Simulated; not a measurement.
# C₃H₉BSi: geometry optimisation

Aim: relax C₃H₉BSi at this level.

Computed with an electronic-structure code. Level: RKS PBE-D4/def2-SVP.

**1. Where the work starts**

SMILES `CC1B[SiH2]C1`, 14 atoms, charge 0, spin multiplicity 1.

Atoms are counted from 1 here; the program's logs count them from 0.

Bond lengths: C1–C2 1.517 Å, C1–H6 1.110 Å, C1–H7 1.108 Å, C1–H8 1.111 Å, C2–B3 1.552 Å, C2–C5 1.550 Å, C2–H9 1.175 Å, B3–Si4 2.030 Å, B3–H10 1.215 Å, Si4–C5 1.936 Å, Si4–H11 1.510 Å, Si4–H12 1.509 Å, C5–H13 1.111 Å, C5–H14 1.110 Å. Angles: C2–C1–H6 109.0°, C2–C1–H7 112.0°, C2–C1–H8 112.5°, H6–C1–H7 107.5°, H6–C1–H8 106.9°, H7–C1–H8 108.7°, C1–C2–B3 130.3°, C1–C2–C5 120.8°, C1–C2–H9 109.2°, B3–C2–C5 105.2°, B3–C2–H9 73.7°, C5–C2–H9 104.2°, C2–B3–Si4 87.0°, C2–B3–H10 127.7°, Si4–B3–H10 145.0°, B3–Si4–C5 76.8°, B3–Si4–H11 116.1°, B3–Si4–H12 124.0° and more.

Geometry (Å):

```xyz
14
charge 0, multiplicity 1
C    -0.9897   -0.6215    1.5659
C    -0.0748   -0.0936    0.4765
B     1.3612   -0.5251    0.0760
Si    1.0570    0.4637   -1.6711
C    -0.6579    0.5980   -0.7827
H    -1.6142   -1.4392    1.1490
H    -0.4203   -1.0387    2.4203
H    -1.6862    0.1544    1.9482
H     0.6504    0.7084    0.9363
H     2.1745   -1.1218    0.7534
H     0.9920   -0.3900   -2.9145
H     1.7418    1.7578   -2.0375
H    -1.4022   -0.0639   -1.2744
H    -1.1446    1.5822   -0.6167
```

**2. Relaxation**

Contents of input.yaml:

```yaml
crystal:
  periodic: [false, false, false]
  atoms:
    - { symbol: C, position_ang: [-0.989663, -0.621503, 1.565876] }
    - { symbol: C, position_ang: [-0.074848, -0.093632, 0.476484] }
    - { symbol: B, position_ang: [1.361236, -0.525104, 0.075996] }
    - { symbol: Si, position_ang: [1.057032, 0.463691, -1.67108] }
    - { symbol: C, position_ang: [-0.657913, 0.597983, -0.782749] }
    - { symbol: H, position_ang: [-1.614181, -1.439183, 1.149043] }
    - { symbol: H, position_ang: [-0.420261, -1.038695, 2.420336] }
    - { symbol: H, position_ang: [-1.686219, 0.154425, 1.948199] }
    - { symbol: H, position_ang: [0.650365, 0.708385, 0.936321] }
    - { symbol: H, position_ang: [2.174465, -1.121774, 0.753413] }
    - { symbol: H, position_ang: [0.992048, -0.389959, -2.914482] }
    - { symbol: H, position_ang: [1.741833, 1.75779, -2.037486] }
    - { symbol: H, position_ang: [-1.402246, -0.06391, -1.274432] }
    - { symbol: H, position_ang: [-1.14465, 1.582186, -0.616739] }
basis:
  gaussian: { orbitals: def2-SVP }
hamiltonian:
  xc: pbe
  dispersion: d4
output:
  forces: true
relax:
  f_tol: 0.003
  max_steps: 120
```

The run is started by

```sh
$ dft run input.yaml --threads 1 --pin off --max-ram 2560MiB --backend cpu --events-out ev --progress --plain --runs-dir out
```

The log of the run:

```text
Warning: RAYON_NUM_THREADS=1 ignored (pool sized by the plan → 1); use --threads N
The last accepted step is kept in <dir> (removed where the run ends without a failure and the disk answers)
Engine: dft, x86_64-unknown-linux-gnu
Functional definition: PBE
  parameter kappa = 0.804
  parameter beta = 0.06672455060314922
  exchange = pbe_x(kappa = kappa, mu = beta*pi^2/3)
  correlation = pbe_c(beta = beta)
1346 factors; their error is unknown
mean field evaluation 1: about -11782.8151 eV, gradient 6.6e1 eV
mean field evaluation 2: about -11752.3130 eV, gradient 1.2e2 eV
mean field evaluation 4: about -11794.8064 eV, gradient 8.7e0 eV
mean field evaluation 8: about -11794.9958 eV, gradient 3.6e-1 eV
mean field evaluation 16: about -11794.9193 eV, gradient 3.3e-3 eV
mean field -11794.91932002 eV, -433.4552901273 hartree, gradient 5.4e-5 eV, S^2 0.000000; 0 other end points of the search recorded, 0 dependent functions left out
the calculation of the forces begins
reference -11794.91935871 eV, -433.4552915491 hartree; 23, 23 occupied and 96, 96 virtual orbitals, 1346 factors
relax step   1: F+E_penalty+E_count = -11795.21957115 eV  Δ(F+E_penalty+E_count) = +0.000e0 eV  max|allowed force component| = 2.053e-2 eV/Å  Δτ_max = 0.0000 Å  (30 SCF iters, accepted)
these checks for a lower state are left out or cut short: starts, cluster_reference, orbital_swaps, neighbouring_geometries, increment
1346 factors; their error is unknown
mean field -11794.91946624 eV, -433.4552955006 hartree, gradient 2.1e-5 eV, S^2 0.000000; 0 other end points of the search recorded, 0 dependent functions left out
the calculation of the forces begins
reference -11794.91950492 eV, -433.4552969224 hartree; 23, 23 occupied and 96, 96 virtual orbitals, 1346 factors
relax step   2: F+E_penalty+E_count = -11795.21973436 eV  Δ(F+E_penalty+E_count) = -1.632e-4 eV  max|allowed force component| = 1.041e-2 eV/Å  Δτ_max = 0.0058 Å  (23 SCF iters, accepted)
these checks for a lower state are left out or cut short: starts, cluster_reference, orbital_swaps, neighbouring_geometries, increment
1346 factors; their error is unknown
mean field evaluation 32: about -11794.9195 eV, gradient 1.3e-5 eV
mean field -11794.91950719 eV, -433.4552970055 hartree, gradient 1.3e-5 eV, S^2 0.000000; 0 other end points of the search recorded, 0 dependent functions left out
the calculation of the forces begins
reference -11794.91954587 eV, -433.4552984273 hartree; 23, 23 occupied and 96, 96 virtual orbitals, 1346 factors
relax step   3: F+E_penalty+E_count = -11795.21978331 eV  Δ(F+E_penalty+E_count) = -4.895e-5 eV  max|allowed force component| = 6.577e-3 eV/Å  Δτ_max = 0.0039 Å  (23 SCF iters, accepted)
these checks for a lower state are left out or cut short: starts, cluster_reference, orbital_swaps, neighbouring_geometries, increment
1346 factors; their error is unknown
mean field -11794.91958681 eV, -433.4552999315 hartree, gradient 1.6e-5 eV, S^2 0.000000; 0 other end points of the search recorded, 0 dependent functions left out
the calculation of the forces begins
reference -11794.91962549 eV, -433.4553013531 hartree; 23, 23 occupied and 96, 96 virtual orbitals, 1346 factors
relax step   4: F+E_penalty+E_count = -11795.21986442 eV  Δ(F+E_penalty+E_count) = -8.112e-5 eV  max|allowed force component| = 1.369e-2 eV/Å  Δτ_max = 0.0123 Å  (30 SCF iters, accepted)
these checks for a lower state are left out or cut short: starts, cluster_reference, orbital_swaps, neighbouring_geometries, increment
1346 factors; their error is unknown
mean field -11794.91964558 eV, -433.4553020914 hartree, gradient 1.6e-5 eV, S^2 0.000000; 0 other end points of the search recorded, 0 dependent functions left out
the calculation of the forces begins
reference -11794.91968426 eV, -433.4553035129 hartree; 23, 23 occupied and 96, 96 virtual orbitals, 1346 factors
relax step   5: F+E_penalty+E_count = -11795.21990029 eV  Δ(F+E_penalty+E_count) = -3.587e-5 eV  max|allowed force component| = 1.301e-2 eV/Å  Δτ_max = 0.0094 Å  (31 SCF iters, accepted)
these checks for a lower state are left out or cut short: starts, cluster_reference, orbital_swaps, neighbouring_geometries, increment
1346 factors; their error is unknown
mean field -11794.91968356 eV, -433.4553034870 hartree, gradient 1.0e-5 eV, S^2 0.000000; 0 other end points of the search recorded, 0 dependent functions left out
the calculation of the forces begins
reference -11794.91972223 eV, -433.4553049082 hartree; 23, 23 occupied and 96, 96 virtual orbitals, 1346 factors
relax step   6: F+E_penalty+E_count = -11795.21992996 eV  Δ(F+E_penalty+E_count) = -2.967e-5 eV  max|allowed force component| = 4.711e-3 eV/Å  Δτ_max = 0.0071 Å  (24 SCF iters, accepted)
these checks for a lower state are left out or cut short: starts, cluster_reference, orbital_swaps, neighbouring_geometries, increment
1346 factors; their error is unknown
mean field -11794.91968279 eV, -433.4553034587 hartree, gradient 1.4e-5 eV, S^2 0.000000; 0 other end points of the search recorded, 0 dependent functions left out
the calculation of the forces begins
reference -11794.91972146 eV, -433.4553048798 hartree; 23, 23 occupied and 96, 96 virtual orbitals, 1346 factors
relax step   7: F+E_penalty+E_count = -11795.21993168 eV  Δ(F+E_penalty+E_count) = -1.716e-6 eV  max|allowed force component| = 1.194e-2 eV/Å  Δτ_max = 0.0030 Å  (24 SCF iters, accepted)
these checks for a lower state are left out or cut short: starts, cluster_reference, orbital_swaps, neighbouring_geometries, increment
1346 factors; their error is unknown
mean field evaluation 64: about -11794.9197 eV, gradient 1.1e-5 eV
mean field -11794.91967255 eV, -433.4553030824 hartree, gradient 1.1e-5 eV, S^2 0.000000; 0 other end points of the search recorded, 0 dependent functions left out
the calculation of the forces begins
reference -11794.91971121 eV, -433.4553045033 hartree; 23, 23 occupied and 96, 96 virtual orbitals, 1346 factors
relax step   8: F+E_penalty+E_count = -11795.21994186 eV  Δ(F+E_penalty+E_count) = -1.018e-5 eV  max|allowed force component| = 2.463e-3 eV/Å  Δτ_max = 0.0018 Å  (23 SCF iters, accepted)
1346 factors; their error is unknown
mean field -11794.91967255 eV, -433.4553030824 hartree, gradient 1.0e-5 eV, S^2 0.000000; 1 other end points of the search recorded, 0 dependent functions left out
the calculation of the forces begins
reference -11794.91971121 eV, -433.4553045033 hartree; 23, 23 occupied and 96, 96 virtual orbitals, 1346 factors
Total energy: -11795.21998053 eV, -433.4663391970 hartree
Atom 0 at    -0.987904    -0.612171     1.571556 Å, force    -0.001361     0.000274     0.000025 eV/Å
Atom 1 at    -0.074234    -0.092580     0.476735 Å, force     0.000669     0.000863     0.001013 eV/Å
Atom 2 at     1.355432    -0.538506     0.070161 Å, force     0.002463     0.000911    -0.002381 eV/Å
Atom 3 at     1.056256     0.462508    -1.672921 Å, force    -0.000632     0.000885    -0.000071 eV/Å
Atom 4 at    -0.661008     0.586649    -0.787318 Å, force    -0.000553    -0.000396    -0.001493 eV/Å
Atom 5 at    -1.611245    -1.435030     1.163574 Å, force    -0.001368    -0.000588     0.000115 eV/Å
Atom 6 at    -0.417054    -1.020007     2.429502 Å, force     0.001118     0.000137     0.000902 eV/Å
Atom 7 at    -1.684804     0.166786     1.947014 Å, force     0.000080    -0.000338     0.000369 eV/Å
Atom 8 at     0.649306     0.711854     0.931856 Å, force    -0.000873    -0.000805     0.001278 eV/Å
Atom 9 at     2.167713    -1.143979     0.740708 Å, force    -0.000500    -0.000630     0.001219 eV/Å
Atom 10 at     1.005308    -0.362355    -2.936303 Å, force    -0.000067    -0.000326    -0.000608 eV/Å
Atom 11 at     1.743989     1.764440    -2.006168 Å, force     0.000569     0.000192    -0.000258 eV/Å
Atom 12 at    -1.400260    -0.084660    -1.273997 Å, force    -0.000353    -0.000232     0.000001 eV/Å
Atom 13 at    -1.154495     1.567749    -0.625699 Å, force     0.000808     0.000052    -0.000111 eV/Å
Dipole moment:    -0.220978     0.025818     0.217451 e Å
```

It took 31 s on 1 thread of Intel Xeon Platinum 8375C at 2.90GHz (Ice Lake), shared host; peak memory 0.17 GiB.

Energy and force along the way:

```csv
step,energy from step 1 (eV),largest force component (eV/Å)
1,0.0000,0.0205
2,-0.0002,0.0104
3,-0.0002,0.0066
4,-0.0003,0.0137
5,-0.0003,0.0130
6,-0.0004,0.0047
7,-0.0004,0.0119
8,-0.0004,0.0025
```

Bond lengths before and after, largest changes first:

```csv
bond,before (Å),after (Å),change (Å)
B3–Si4,2.030,2.032,+0.002
C2–H9,1.175,1.174,-0.001
C5–H14,1.110,1.110,-0.000
Si4–H12,1.509,1.510,+0.000
C1–C2,1.517,1.518,+0.000
C2–B3,1.552,1.552,-0.000
C2–C5,1.550,1.550,-0.000
Si4–C5,1.936,1.936,+0.000
```

**3. What came out**

```
             quantity      value
        energy gained  0.0004 eV
root mean square move    0.020 Å
        dipole moment     1.49 D
```

What this shows: Bond lengths: C1–C2 1.518 Å, C1–H6 1.110 Å, C1–H7 1.108 Å, C1–H8 1.111 Å, C2–B3 1.552 Å, C2–C5 1.550 Å, C2–H9 1.174 Å, B3–Si4 2.032 Å, B3–H10 1.215 Å, Si4–C5 1.936 Å, Si4–H11 1.510 Å, Si4–H12 1.510 Å, C5–H13 1.111 Å, C5–H14 1.110 Å. Angles: C2–C1–H6 109.1°, C2–C1–H7 112.0°, C2–C1–H8 112.4°, H6–C1–H7 107.5°, H6–C1–H8 107.0°, H7–C1–H8 108.6°, C1–C2–B3 130.2°, C1–C2–C5 120.7°, C1–C2–H9 109.0°, B3–C2–C5 105.1°, B3–C2–H9 74.4°, C5–C2–H9 104.4°, C2–B3–Si4 87.0°, C2–B3–H10 127.9°, Si4–B3–H10 144.8°, B3–Si4–C5 76.7°, B3–Si4–H11 117.0°, B3–Si4–H12 123.2° and more. No frequencies were computed here.
